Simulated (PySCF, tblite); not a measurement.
**C4H6BrN: geometry, infrared bands, NMR shifts and spin-spin couplings**

Aim: predict the infrared bands, NMR shifts and spin-spin couplings of C4H6BrN (`C=N/C=C(/C)Br`).

Programs: tblite 0.8.0 and PySCF 2.14.0, with density-fitted response routines of our own. Each step states its level of theory. These are calculated values for one molecule in the gas phase, unless marked as measured. Atoms are numbered from 0 throughout.

**1. Starting geometry**

12 atoms, charge 0, multiplicity 1; geometry from: force field or distance geometry start.

Bonds of the start (Å): C0–N1 1.30, N1–C2 1.36, C2–C3 1.35, C3–C4 1.50, C3–Br5 1.88, C0–H6 1.10, C0–H7 1.10, C2–H8 1.09, C4–H9 1.10, C4–H10 1.09, C4–H11 1.10.

**2. Optimising the geometry with GFN2-xTB**

What the job is given:

```
{"job": {"kind": "relax", "xc": "GFN2-xTB", "basis": "xTB"}, "charge": 0, "multiplicity": 1}
C      2.624100     0.023900    -0.415000
N      1.612500     0.398900     0.304500
C      0.385400    -0.022800    -0.092400
C     -0.764600     0.285900     0.542900
C     -2.110000    -0.188000     0.089700
Br    -0.828900     1.307300     2.115100
H      3.634600     0.337000    -0.130200
H      2.535300    -0.582800    -1.323200
H      0.312900    -0.627900    -0.997600
H     -2.764400     0.666100    -0.129800
H     -2.594000    -0.811300     0.841400
H     -2.041500    -0.787000    -0.831400
```

On the command line:

```console
$ OMP_NUM_THREADS=1 python probes_run.py task.json out
```

One launch serves the whole session: the jobs run in the order shown.

**Question.** This job is followed by: GFN2-xTB harmonic vibrations, gas phase; GIAO PBE0/pcSseg-1 NMR shielding, non-relativistic, gas phase; B3LYP/pcJ-1 Br:pcSseg-1 indirect spin-spin coupling, non-relativistic, gas phase. What will the session give for the following? strongest single infrared mode (GFN2-xTB); zero-point energy (GFN2-xTB); ¹³C shifts against TMS (PBE0/pcSseg-1); ¹H shifts against TMS (PBE0/pcSseg-1, means over atoms taken as alike); ¹⁵N shifts against NH3 (PBE0/pcSseg-1); ⁷⁹Br shifts against HBr (PBE0/pcSseg-1); largest coupling of the table (B3LYP/pcSseg-1+pcJ-1).

As calculated:

| quantity | value |
| --- | --- |
| strongest single infrared mode (GFN2-xTB) | 2908 cm⁻¹, 86 km/mol |
| zero-point energy (GFN2-xTB) | 55.6 kcal/mol |
| ¹³C shifts against TMS (PBE0/pcSseg-1) | 157.1, 154.2, 144.5, 28.3 ppm |
| ¹H shifts against TMS (PBE0/pcSseg-1, means over atoms taken as alike) | 7.65, 7.27, 7.01, 2.40 ppm |
| ¹⁵N shifts against NH3 (PBE0/pcSseg-1) | 403.6 ppm |
| ⁷⁹Br shifts against HBr (PBE0/pcSseg-1) | 628 ppm |
| largest coupling of the table (B3LYP/pcSseg-1+pcJ-1) | ¹J(C,H) C0–H6, 191.3 Hz |

**Reading.** Relaxing lowered the energy by 0.105 eV in 30 steps; the close pair that moved most is C0–N1, from 1.297 to 1.261 Å. No mode is imaginary among the 30: a minimum at this level. The strongest single mode, at 2908 cm⁻¹, moves mainly H8. Unscaled tight-binding wavenumbers are off by several per cent, some by more. Its intensities can rank the bands wrongly. C3 stands next to heavy halogen, whose spin-orbit shielding this run leaves out, so the computed shift lies too far downfield, most of all for carbon beside Br or I. At PBE0/pcSseg-1: Shielding is most anisotropic at Br5 (span 1264 ppm, paramagnetic term -1127 ppm). Of the pairs tabulated at B3LYP/pcSseg-1+pcJ-1, C0–H6 couples most strongly (191.3 Hz; Fermi contact 190.8 Hz). Couplings across rotatable bonds belong to this one conformer; where others are populated, the observed values are averages. Spin-orbit coupling is left out, which matters for shieldings and couplings at and beside the heavy atoms.

Time and hardware (inputs of 12 atoms): wall time, on one thread of Intel Xeon: PBE0/pcSseg-1 NMR shielding in PySCF, 22 s. Time covers all that its run computed. The hosts were shared, so the times are rough.
